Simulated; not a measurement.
# Ti3Br: one candidate of a structure search, part 2 of 2

Aim: relax a trial structure of Ti3Br and see where it ends.

DFT PBE, scalar-relativistic, plane waves, PAW. Earlier steps stand in the parts before.

## Step 4: Full relaxation

The end of the coarse run is made exact in the group found at a tolerance of 0.06 Å and reduced to its primitive cell. The moments had died out, so spin is switched off.

File input.yaml:

```yaml
crystal:
  lattice:
    - [-2.64952996, 2.64952996, 2.7078615475]
    - [2.64952996, -2.64952996, 2.7078615475]
    - [2.64952996, 2.64952996, -2.7078615475]
  atoms:
    - { symbol: Ti, position: [0.5, 0.0, 0.5] }
    - { symbol: Ti, position: [0.0, 0.5, 0.5] }
    - { symbol: Ti, position: [0.5, 0.5, 0.0] }
    - { symbol: Br, position: [0.0, 0.0, 0.0] }
basis:
  ecutwfc: 420
kpoints:
  mp_grid: { grid: [12, 12, 12] }
hamiltonian:
  xc: pbe
scf:
  occupations: { method: gaussian, width: 0.1 }
output:
  forces: true
  stress: true
  eigenvalues: true
relax:
  adjacent_minimum: "off"
  f_tol: 0.01
  max_steps: 80
  cell: { stress_tol: 0.05 }
```

Command:

```
dft run input.yaml --threads 1 --pin off --max-ram 2560MiB --backend cpu --events-out ev --progress --plain --runs-dir out
```

The log of the run:

```text
Warning: RAYON_NUM_THREADS=1 ignored (pool sized by the plan → 1); use --threads N
Engine: dft, x86_64-unknown-linux-gnu
Pseudopotentials: kind: paw
Pseudopotential: Ti, paw, valence charge 12, recommended cutoff 420 eV (normal), Ti.paw
Pseudopotential: Br, paw, valence charge 7, recommended cutoff 420 eV (normal), Br.paw
Functional definition: PBE
  parameter kappa = 0.804
  parameter beta = 0.06672455060314922
  exchange = pbe_x(kappa = kappa, mu = beta*pi^2/3)
  correlation = pbe_c(beta = beta)
Crystal: 4 atoms, lattice volume = 76.037 Å³
Basis set: ecut = 420 eV, 1489 PW (Γ), exchange–correlation on 64×64×64 points (8 copies of the dense FFT grid, shifted against one another)
Bands: 26, of which v1, the nominal top of the filled ones, is band 22 counted from 1 (21 counted from 0)
Symmetry: 16 space group operations
Space group: I4/mmm (ITA 139), of the structure as read, at distance tolerance 4.2e-5 Å
k-points: 163 of 1728
Non-local potential: Ti, projectors of the file, l = 0: 3, l = 1: 2, l = 2: 3, l = 3: 1
Non-local potential: Br, projectors of the file, l = 0: 2, l = 1: 2, l = 2: 2
PAW form: soft (Blöchl's): semilocal exchange-correlation on the pseudo side does not see the compensation charge
PAW one-centre angular grid: Ti, 590 points (default); XC on 64 Gauss nodes
PAW one-centre angular grid: Br, 110 points (default); XC on 64 Gauss nodes
Initial density: superposition of atomic densities (neutral atoms: chi_scale 0, normalization atom), corrected by the library's trained network
Initial wavefunctions: pseudopotential atomic-orbital guess
Functional: x = pbe(κ = 0.804, μ = 0.2195149727645171), c = pbe(β = 0.06672455060314922)
SCF iter   1: F=—  HF=-10279.960063 eV  |F-HF|=—  |Δ(HF+E_count)|=         —  Δρ=6.47e-3  dr2=3.01e-2  ethr=1.77e-3  ⟨swp⟩=5.4  Hψ=18035  notcnv=0
preconditioner: auto → Kerker (q_TF=auto, 2.481 Å⁻¹)  [metal: Δε(μ)=0.003 eV  Ē_g=5.388 eV  σ=0.100 eV  W_gap=0.02  n_scr=18 (ndim 8)  ℏωp=18.6 eV  f_vac=0.000  D(μ)=6.85/eV (n_scr^D=78)]
SCF iter   2: F=—  HF=-10279.954673 eV  |F-HF|=—  |Δ(HF+E_count)|=   5.39e-3  Δρ=3.08e-3  dr2=7.36e-3  ethr=7.00e-5  ⟨swp⟩=1.9  Hψ=6041  notcnv=0
SCF iter   3: F=—  HF=-10279.952920 eV  |F-HF|=—  |Δ(HF+E_count)|=   1.75e-3  Δρ=7.09e-4  dr2=4.36e-4  ethr=1.71e-5  ⟨swp⟩=2.0  Hψ=5691  notcnv=0
SCF iter   4: F=—  HF=-10279.952841 eV  |F-HF|=—  |Δ(HF+E_count)|=   7.80e-5  Δρ=1.89e-4  dr2=1.93e-5  ethr=1.02e-6  ⟨swp⟩=2.0  Hψ=5814  notcnv=0
SCF iter   5: F=—  HF=-10279.952851 eV  |F-HF|=—  |Δ(HF+E_count)|=   9.87e-6  Δρ=5.48e-5  dr2=2.71e-6  ethr=4.49e-8  ⟨swp⟩=2.7  Hψ=7611  notcnv=0
SCF iter   6: F=—  HF=-10279.952851 eV  |F-HF|=—  |Δ(HF+E_count)|=   6.00e-8  Δρ=1.30e-5  dr2=1.13e-7  ethr=6.31e-9  ⟨swp⟩=2.0  Hψ=5143  notcnv=0
SCF iter   7: F=-10279.952851 eV  HF=-10279.952851 eV  |F-HF|=5.98e-9  |Δ(HF+E_count)|=   3.86e-8  Δρ=3.79e-6  dr2=1.19e-8  ethr=2.33e-10  ⟨swp⟩=6.1  Hψ=16003  notcnv=0
SCF 1 converged in 7 iterations: F = -10279.952851 eV  dr2 = 1.19e-8
relax step   1: F+E_penalty+E_count = -10279.95285132 eV  Δ(F+E_penalty+E_count) = +0.000e0 eV  max|allowed force component| = 3.322e-29 eV/Å  Δτ_max = 0.0000 Å  P = +0.722 GPa  Ω = 76.037 Å³  (7 SCF iters, dr2 threshold 1.00e-7 eV, accepted)
Crystal: 4 atoms, lattice volume = 76.862 Å³
Basis set: ecut = 420 eV, 1497 PW (Γ), exchange–correlation on 64×64×64 points (8 copies of the dense FFT grid, shifted against one another)
Initial density: handed on by an earlier stage of this run
Initial wavefunctions: those handed on with the density
iter 1 solved again at ethr=8.68e-6 eV; its pass at ethr=3.10e-3 eV (dr2=3.73e-3 eV) is discarded
SCF iter   1: F=—  HF=-10279.955719 eV  |F-HF|=—  |Δ(HF+E_count)|=         —  Δρ=1.39e-3  dr2=3.28e-3  ethr=8.68e-6  ⟨swp⟩=2.6  Hψ=24673  notcnv=0
preconditioner: auto → Kerker (q_TF=auto, 2.477 Å⁻¹)  [metal: Δε(μ)=0.003 eV  Ē_g=5.372 eV  σ=0.100 eV  W_gap=0.02  n_scr=18 (ndim 8)  ℏωp=18.5 eV  f_vac=0.000  D(μ)=6.83/eV (n_scr^D=78)]
SCF iter   2: F=—  HF=-10279.955208 eV  |F-HF|=—  |Δ(HF+E_count)|=   5.11e-4  Δρ=6.22e-4  dr2=7.89e-4  ethr=7.63e-6  ⟨swp⟩=1.8  Hψ=4808  notcnv=0
SCF iter   3: F=—  HF=-10279.954990 eV  |F-HF|=—  |Δ(HF+E_count)|=   2.18e-4  Δρ=1.93e-4  dr2=6.95e-5  ethr=1.83e-6  ⟨swp⟩=2.0  Hψ=5417  notcnv=0
SCF iter   4: F=—  HF=-10279.954981 eV  |F-HF|=—  |Δ(HF+E_count)|=   8.82e-6  Δρ=7.87e-5  dr2=4.01e-6  ethr=1.62e-7  ⟨swp⟩=2.0  Hψ=5615  notcnv=0
iter 5 did not close the SCF: its close was put off for the readings that it lacked (scf_convergence_deferred on its scf_iter line)
SCF iter   5: F=-10279.954980 eV  HF=-10279.954980 eV  |F-HF|=8.69e-8  |Δ(HF+E_count)|=   4.14e-7  Δρ=1.70e-5  dr2=1.94e-7  ethr=9.32e-9  ⟨swp⟩=2.8  Hψ=7922  notcnv=0
SCF iter   6: F=-10279.954980 eV  HF=-10279.954980 eV  |F-HF|=6.54e-9  |Δ(HF+E_count)|=   6.19e-9  Δρ=4.46e-6  dr2=1.53e-8  ethr=4.50e-10  ⟨swp⟩=3.5  Hψ=18123  notcnv=0
the search or the solves at the SCF's close seem to have found levels that the self-consistency loop had missed (the run counts 1). By its estimate they hold under 1e-12 electrons; where the run keeps them, the occupations were computed again with them
SCF 2 converged in 6 iterations: F = -10279.954980 eV  dr2 = 1.53e-8
relax step   2: F+E_penalty+E_count = -10279.95498031 eV  Δ(F+E_penalty+E_count) = -2.129e-3 eV  max|allowed force component| = 3.327e-29 eV/Å  Δτ_max = 0.0000 Å  P = -0.057 GPa  Ω = 76.862 Å³  energy of the carried Pulay correction = -8.843e-5 eV  (6 SCF iters, dr2 threshold 4.00e-7 eV, accepted)
Crystal: 4 atoms, lattice volume = 76.865 Å³
iter 1 solved again at ethr=1.15e-6 eV; its pass at ethr=3.10e-3 eV (dr2=4.93e-4 eV) is discarded
SCF iter   1: F=—  HF=-10279.955483 eV  |F-HF|=—  |Δ(HF+E_count)|=         —  Δρ=6.68e-4  dr2=5.50e-4  ethr=1.15e-6  ⟨swp⟩=2.0  Hψ=23986  notcnv=0
preconditioner: auto → Kerker (q_TF=auto, 2.477 Å⁻¹)  [metal: Δε(μ)=0.003 eV  Ē_g=5.354 eV  σ=0.100 eV  W_gap=0.02  n_scr=18 (ndim 8)  ℏωp=18.5 eV  f_vac=0.000  D(μ)=6.83/eV (n_scr^D=78)]
SCF iter   2: F=—  HF=-10279.955429 eV  |F-HF|=—  |Δ(HF+E_count)|=   5.42e-5  Δρ=2.59e-4  dr2=7.31e-5  ethr=1.15e-6  ⟨swp⟩=1.6  Hψ=4406  notcnv=0
SCF iter   3: F=—  HF=-10279.955427 eV  |F-HF|=—  |Δ(HF+E_count)|=   1.32e-6  Δρ=6.37e-5  dr2=4.16e-6  ethr=1.70e-7  ⟨swp⟩=1.7  Hψ=4494  notcnv=0
iter 4 did not close the SCF: its close was put off for the readings that it lacked (scf_convergence_deferred on its scf_iter line)
SCF iter   4: F=-10279.955426 eV  HF=-10279.955426 eV  |F-HF|=2.21e-7  |Δ(HF+E_count)|=   8.57e-7  Δρ=1.84e-5  dr2=3.20e-7  ethr=9.69e-9  ⟨swp⟩=2.0  Hψ=5454  notcnv=0
iter 5 did not close the SCF: its close was put off for the readings that it lacked (scf_convergence_deferred on its scf_iter line)
SCF iter   5: F=-10279.955426 eV  HF=-10279.955426 eV  |F-HF|=1.25e-9  |Δ(HF+E_count)|=   1.51e-8  Δρ=4.21e-6  dr2=8.78e-9  ethr=7.44e-10  ⟨swp⟩=2.0  Hψ=5043  notcnv=0
SCF iter   6: F=-10279.955426 eV  HF=-10279.955426 eV  |F-HF|=6.93e-10  |Δ(HF+E_count)|=   1.78e-9  Δρ=1.10e-6  dr2=1.02e-9  ethr=2.04e-11  ⟨swp⟩=1.6  Hψ=13324  notcnv=0
SCF 3 converged in 6 iterations: F = -10279.955426 eV  dr2 = 1.02e-9
relax step   3: F+E_penalty+E_count = -10279.95542633 eV  Δ(F+E_penalty+E_count) = -4.460e-4 eV  max|allowed force component| = 3.343e-29 eV/Å  Δτ_max = 0.0000 Å  P = -0.067 GPa  Ω = 76.865 Å³  energy of the carried Pulay correction = -8.918e-5 eV  (6 SCF iters, dr2 threshold 3.89e-7 eV, accepted)
Crystal: 4 atoms, lattice volume = 76.759 Å³
iter 1 solved again at ethr=2.42e-5 eV; its pass at ethr=3.10e-3 eV (dr2=1.04e-2 eV) is discarded
SCF iter   1: F=—  HF=-10279.957696 eV  |F-HF|=—  |Δ(HF+E_count)|=         —  Δρ=2.93e-3  dr2=1.06e-2  ethr=2.42e-5  ⟨swp⟩=1.3  Hψ=24061  notcnv=0
preconditioner: auto → Kerker (q_TF=auto, 2.477 Å⁻¹)  [metal: Δε(μ)=0.003 eV  Ē_g=5.349 eV  σ=0.100 eV  W_gap=0.02  n_scr=18 (ndim 8)  ℏωp=18.5 eV  f_vac=0.000  D(μ)=6.85/eV (n_scr^D=78)]
SCF iter   2: F=—  HF=-10279.956651 eV  |F-HF|=—  |Δ(HF+E_count)|=   1.05e-3  Δρ=1.16e-3  dr2=1.49e-3  ethr=2.42e-5  ⟨swp⟩=1.4  Hψ=4320  notcnv=0
SCF iter   3: F=—  HF=-10279.956401 eV  |F-HF|=—  |Δ(HF+E_count)|=   2.51e-4  Δρ=2.57e-4  dr2=5.94e-5  ethr=3.46e-6  ⟨swp⟩=1.8  Hψ=4480  notcnv=0
SCF iter   4: F=—  HF=-10279.956401 eV  |F-HF|=—  |Δ(HF+E_count)|=   6.83e-7  Δρ=6.33e-5  dr2=3.59e-6  ethr=1.38e-7  ⟨swp⟩=2.0  Hψ=5459  notcnv=0
iter 5 did not close the SCF: its close was put off for the readings that it lacked (scf_convergence_deferred on its scf_iter line)
SCF iter   5: F=-10279.956401 eV  HF=-10279.956401 eV  |F-HF|=2.48e-8  |Δ(HF+E_count)|=   7.61e-9  Δρ=1.64e-5  dr2=1.66e-7  ethr=8.36e-9  ⟨swp⟩=2.0  Hψ=5240  notcnv=0
SCF iter   6: F=-10279.956401 eV  HF=-10279.956401 eV  |F-HF|=8.21e-9  |Δ(HF+E_count)|=   2.50e-8  Δρ=4.45e-6  dr2=1.44e-8  ethr=3.86e-10  ⟨swp⟩=4.1  Hψ=17880  notcnv=0
SCF 4 converged in 6 iterations: F = -10279.956401 eV  dr2 = 1.44e-8
relax step   4: F+E_penalty+E_count = -10279.95640123 eV  Δ(F+E_penalty+E_count) = -9.749e-4 eV  max|allowed force component| = 3.363e-29 eV/Å  Δτ_max = 0.0000 Å  P = +0.015 GPa  Ω = 76.759 Å³  energy of the carried Pulay correction = -7.944e-5 eV  (6 SCF iters, dr2 threshold 2.87e-7 eV, accepted)
Initial wavefunctions: pseudopotential atomic-orbital guess (no wavefunctions were taken with the density)
iter 1 solved again at ethr=5.07e-8 eV; its pass at ethr=3.10e-3 eV (dr2=2.18e-5 eV) is discarded
SCF iter   1: F=—  HF=-10279.956442 eV  |F-HF|=—  |Δ(HF+E_count)|=         —  Δρ=6.04e-5  dr2=8.62e-8  ethr=5.07e-8  ⟨swp⟩=4.4  Hψ=31615  notcnv=0
preconditioner: auto → Kerker (q_TF=auto, 2.477 Å⁻¹)  [metal: Δε(μ)=0.003 eV  Ē_g=5.352 eV  σ=0.100 eV  W_gap=0.02  n_scr=18 (ndim 8)  ℏωp=18.5 eV  f_vac=0.000  D(μ)=6.84/eV (n_scr^D=78)]
SCF iter   2: F=—  HF=-10279.956461 eV  |F-HF|=—  |Δ(HF+E_count)|=   1.95e-5  Δρ=3.07e-5  dr2=2.18e-8  ethr=2.00e-10  ⟨swp⟩=2.3  Hψ=7465  notcnv=0
SCF iter   3: F=—  HF=-10279.956464 eV  |F-HF|=—  |Δ(HF+E_count)|=   3.02e-6  Δρ=1.12e-6  dr2=4.53e-10  ethr=5.06e-11  ⟨swp⟩=2.6  Hψ=5746  notcnv=0
SCF iter   4: F=—  HF=-10279.956464 eV  |F-HF|=—  |Δ(HF+E_count)|=   2.04e-9  Δρ=3.19e-7  dr2=8.21e-11  ethr=1.05e-12  ⟨swp⟩=2.0  Hψ=5770  notcnv=0
iter 5 did not close the SCF: its close was put off for the readings that it lacked (scf_convergence_deferred on its scf_iter line)
SCF iter   5: F=-10279.956464 eV  HF=-10279.956464 eV  |F-HF|=0.00e0  |Δ(HF+E_count)|=  1.27e-11  Δρ=1.29e-7  dr2=1.19e-11  ethr=1.00e-12  ⟨swp⟩=1.0  Hψ=4238  notcnv=0
SCF iter   6: F=-10279.956464 eV  HF=-10279.956464 eV  |F-HF|=0.00e0  |Δ(HF+E_count)|=  7.28e-12  Δρ=2.37e-8  dr2=2.40e-13  ethr=1.00e-12  ⟨swp⟩=3.5  Hψ=14098  notcnv=0
SCF 5 converged in 6 iterations: F = -10279.956464 eV  dr2 = 2.40e-13
relax step   5: F+E_penalty+E_count = -10279.95646423 eV  Δ(F+E_penalty+E_count) = -6.300e-5 eV  max|allowed force component| = 3.356e-29 eV/Å  Δτ_max = 0.0000 Å  P = +0.014 GPa  Ω = 76.759 Å³  stress off target by 3.49e-2 GPa  SCF on the basis re-selected at this cell (its energy is not comparable with the rows above)  (6 SCF iters)
basis re-selected at this cell: Δ(F+E_penalty+E_count) = -6.300e-5 eV, ΔP = -0.001 GPa vs the last step (what re-selecting the basis moved, of the pressure what is left beyond the Pulay correction that the steps carried, after the strain that the cell walked since its last selection, with what the two solves' SCF thresholds leave and, on support functions, any second-order correction that the steps lacked; it is no measure of the basis error at this ecutwfc). This SCF's stress stands 3.49e-2 GPa from its target on what of the cell is left free (relax.cell.stress_tol is 5.00e-2 GPa) and its largest allowed force component is 3.36e-29 eV/Å (relax.f_tol is 1.00e-2 eV/Å): within both
SCF converged after 6 iterations
Free energy (F): -10279.956464 eV
Harris-Foulkes:  -10279.956464 eV  (|F-HF|=0.00e0)
Internal energy: -10279.922288 eV  (E = F + TS)
E sigma→0 (E₀):  -10279.939376 eV
Entropy (-TS):   -0.034176 eV (-8.544 meV/atom)
Fermi energy:    11.884533 eV
--- Per-component energies (eV) ---
  E_band       = -508.147733
  E_kinetic    = 956.200277
  E_local      = -3007.059831  (includes V_loc(G=0)·N_el)
  E_nonlocal   = 102.587077
  E_hartree    = 1219.669866
  E_xc         = -555.952017
  E_vxc        = -468.410182  (∫ρ·V_xc dr)
  E_paw        = -5393.671054  (= ΣΔE_a)
  E_vpaw       = -530.805206  (= ΣTr[D̂ρ^β])
  E_aug_tail   = 0.000383  (compensation charges beyond the density's cutoff)
  E_ewald      = -3601.696989
  E_smearing   = -0.034176  (= −TS)
  E_closure    = 0.000000  (closes the sum)
  Σ components = -10279.956464   (vs F -10279.956464, Δ=0.00e0)
--- Forces (eV/Å), atoms counted from 1 ---
  atom   1  Ti     0.00000000     0.00000000     0.00000000
  atom   2  Ti     0.00000000     0.00000000     0.00000000
  atom   3  Ti     0.00000000     0.00000000    -0.00000000
  atom   4  Br    -0.00000000     0.00000000     0.00000000
  max |Σ_I F_I| component: 4.11e-29 eV/Å
--- Stress (GPa, compression-positive) ---
        0.034948       0.000000      -0.000000
        0.000000       0.034948      -0.000000
        0.000000       0.000000      -0.028278
  P = ⅓ Tr σ = 0.0139 GPa (0.139 kbar)
--- Band table (eV; the first three rows and the last of 163) ---
  k-point 0: bands = ["-44.8865", "-44.7320", "-44.7254", "-21.3710", "-21.3710", "-21.3664", "-21.2869", "-21.2869", "-21.2764", "-20.6546", "-20.6418", "-20.6418", "-6.0076", "6.2669", "6.2669", "6.2713", "8.0560", "9.5611", "9.5660", "9.5660", "10.8126", "10.8170", "13.1414", "13.1522", "13.5494", "13.9291"]
  k-point 1: bands = ["-44.8841", "-44.7321", "-44.7278", "-21.3667", "-21.3596", "-21.3588", "-21.2887", "-21.2858", "-21.2763", "-20.6552", "-20.6548", "-20.6543", "-5.9924", "6.0576", "6.2081", "6.2171", "8.2530", "9.6194", "9.6894", "9.6978", "10.8418", "10.8687", "13.1705", "13.2688", "13.6013", "13.8556"]
  k-point 2: bands = ["-44.8770", "-44.7347", "-44.7324", "-21.3673", "-21.3265", "-21.3232", "-21.2928", "-21.2823", "-21.2760", "-20.6941", "-20.6908", "-20.6552", "-5.9506", "5.6309", "6.0552", "6.0828", "8.6594", "9.7773", "10.0261", "10.0635", "10.9184", "11.0281", "13.1724", "13.5922", "13.6101", "13.6936"]
  k-point 162: bands = ["-44.8322", "-44.8300", "-44.6811", "-21.4220", "-21.4220", "-21.4167", "-21.2415", "-21.2415", "-21.2316", "-20.6556", "-20.6427", "-20.6427", "-5.8725", "5.5393", "5.5423", "5.5423", "10.0120", "10.0258", "10.9978", "11.0218", "11.0218", "11.1930", "12.7736", "12.7765", "13.5375", "13.5375"]
--- Relaxed structure (4 steps of the walk, 4 accepted, 1 SCFs on fresh bases) ---
  F+E_penalty+E_count = -10279.95646423 eV   max|allowed force component| = 3.356e-29 eV/Å   (the final SCF, on the basis selected at the relaxed cell)
  cell:  # Å, volume = 76.7595 Å³
    - [-2.6747038760348816, 2.6747038760348816, 2.682382456412686]
    - [2.6747038760348816, -2.6747038760348816, 2.682382456412686]
    - [2.6747038760348816, 2.6747038760348816, -2.682382456412686]
  atoms:
    - { symbol: Ti, position: [0.5, 1.1152645953370364e-34, 0.5] }
    - { symbol: Ti, position: [-5.214220545630475e-35, 0.5, 0.5] }
    - { symbol: Ti, position: [0.5, 0.5, 5.470824037938379e-35] }
    - { symbol: Br, position: [-1.5583836779653004e-36, -2.205852132419492e-36, -3.060986838852171e-36] }
```

Wall time 25 s (1 thread of AMD EPYC 9R45 (Zen 5), shared host); peak memory 0.61 GiB.

Relaxation path:

```csv
step,energy from step 1 (eV/cell),largest force component (eV/Å),pressure (GPa),volume (Å³)
1,0.0000,0.0000,0.72,76.04
2,-0.0021,0.0000,-0.06,76.86
3,-0.0026,0.0000,-0.07,76.87
4,-0.0035,0.0000,0.01,76.76
5,-0.0036,0.0000,0.01,76.76
```

Step 1 is the start. Step 5 repeats the geometry before it on a plane-wave basis chosen anew for that cell, so its energy need not be comparable with the rows above.

Lengths and angles in the start's conventional setting:

|  | before | after | change |
| --- | --- | --- | --- |
| a (Å) | 5.299 | 5.349 | +1.0 % |
| b (Å) | 5.299 | 5.349 | +1.0 % |
| c (Å) | 5.416 | 5.365 | -0.9 % |
| volume (Å³/atom) | 19.01 | 19.19 | +1.0 % |
| shortest distance (Å) | 2.650 | 2.675 | +1.0 % |
| space group (0.01 Å) | I4/mmm | I4/mmm | same |

The run keeps the 16 symmetry operations of the start, so it could not have lowered the symmetry.

## Step 5: A run with other settings

File input.yaml:

```yaml
crystal:
  lattice:
    - [-2.674703876, 2.674703876, 2.6823824564]
    - [2.674703876, -2.674703876, 2.6823824564]
    - [2.674703876, 2.674703876, -2.6823824564]
  atoms:
    - { symbol: Ti, position: [0.5, 0.0, 0.5] }
    - { symbol: Ti, position: [0.0, 0.5, 0.5] }
    - { symbol: Ti, position: [0.5, 0.5, 0.0] }
    - { symbol: Br, position: [0.0, 0.0, 0.0] }
basis:
  ecutwfc: 420
kpoints:
  mp_grid: { grid: [12, 12, 12] }
hamiltonian:
  xc: pbe
  hubbard: { sites: [{ species: Ti, l: d, u_eff: -5.0 }] }
scf:
  occupations: { method: gaussian, width: 0.1 }
  max_iter: 100
output:
  forces: true
  eigenvalues: true
  stress: true
```

Command:

```
dft run input.yaml --threads 1 --pin off --max-ram 2560MiB --backend cpu --events-out ev --progress --plain --runs-dir out
```

The log of the run, cut to the lines that bear on the results:

```text
Warning: RAYON_NUM_THREADS=1 ignored (pool sized by the plan → 1); use --threads N
Ti: projections on atomic orbitals take those of the free atom [Ne] 3s2 3p6 3d2 4s2, of charge +0.00 (hamiltonian.pseudopotentials.projection_atoms); the dataset's partial waves leave at most 4.1e-7 of an orbital's norm unspanned inside its sphere
Br: projections on atomic orbitals take those of the free atom [Ar 3d10] 4s2 4p5, of charge +0.00 (hamiltonian.pseudopotentials.projection_atoms); the dataset's partial waves leave at most 2.8e-6 of an orbital's norm unspanned inside its sphere
[...]
[... 4 set-up lines as earlier in the session ...]
[...]
Crystal: 4 atoms, lattice volume = 76.759 Å³
[...]
SCF iter  14: F=-10296.124121 eV  HF=-10296.124121 eV  |F-HF|=1.75e-8  |Δ(HF+E_count)|=   9.01e-9  Δρ=4.16e-6  dr2=2.05e-8  ethr=2.33e-10  ⟨swp⟩=5.9  Hψ=15530  notcnv=0
[...]
SCF converged after 14 iterations
Free energy (F): -10296.124121 eV
[...]
E sigma→0 (E₀):  -10296.103295 eV
Entropy (-TS):   -0.041652 eV (-10.413 meV/atom)
Fermi energy:    11.334401 eV
[...]
--- Forces (eV/Å), atoms counted from 1 ---
  atom   1  Ti     0.00000000     0.00000000    -0.00000000
  atom   2  Ti     0.00000000    -0.00000000    -0.00000000
  atom   3  Ti     0.00000000     0.00000000     0.00000000
  atom   4  Br    -0.00000000     0.00000000     0.00000000
[...]
--- Stress (GPa, compression-positive) ---
       -4.650746       0.000000       0.000000
        0.000000      -4.650746      -0.000000
        0.000000      -0.000000      -4.780091
  P = ⅓ Tr σ = -4.6939 GPa (-46.939 kbar)
--- Band table (eV; the first three rows and the last of 163) ---
[... band rows left out ...]
[...]
Occupation matrices written to <dir>
```

It took 9.9 s on 1 thread of AMD EPYC 9R45 (Zen 5), shared host; peak memory 0.82 GiB.

## Step 6: Checking the result

The program finished normally. Convergence says nothing about whether the input makes sense.

The suspect setting: hamiltonian.hubbard.sites is [{species: Ti, l: d, u_eff: -5.0}]. 

To undo it: delete hamiltonian.hubbard.sites.

```csv
run,ending,energy change,pressure (GPa),gap (eV),force (eV/Å),cycles,time
step 4,converged,0,0.0,0.00,0.00,-,25 s
altered,converged,-4.04 eV/atom (U changed: no physical gain or loss),-4.7,0.00,0.00,14,9.9 s
```

Changing the Hubbard U moves the energy by -4.04 eV/atom, and the pressure goes from 0.0 to -4.7 GPa. The U term adds an energy of its own, so the shift says nothing about which run is better.

## Step 7: Summary of results

The summary covers parts 1 to 2. Changes of volume or cell count from the first structure of part 1.

```
                              quantity                                                                      value
symmetry at the end (tolerance 0.05 Å)                                                space group Im-3m (No. 229)
                     conventional cell  a = 5.355 Å, b = 5.355 Å, c = 5.355 Å, α = 90.00°, β = 90.00°, γ = 90.00°
                                volume                                                              19.19 Å³/atom
              energy over the elements                                                              +0.56 eV/atom
                       gap on the mesh                                                               none (metal)
```

The symmetry goes from space group I4/mmm (No. 139) to space group Im-3m (No. 229) (read at 0.05 Å; 0.001 Å gives I4/mmm (No. 139)), and the volume per atom shrinks by 18.2 % from the first guess. The formation energy is positive, so the separate elements lie lower. No finished test with a distortion of lower symmetry is shown, so the end may be a saddle point. A spin-polarised run here lost its starting moments, which speaks against magnetism, though one start doesn't rule it out. Other magnetic orders were not searched.
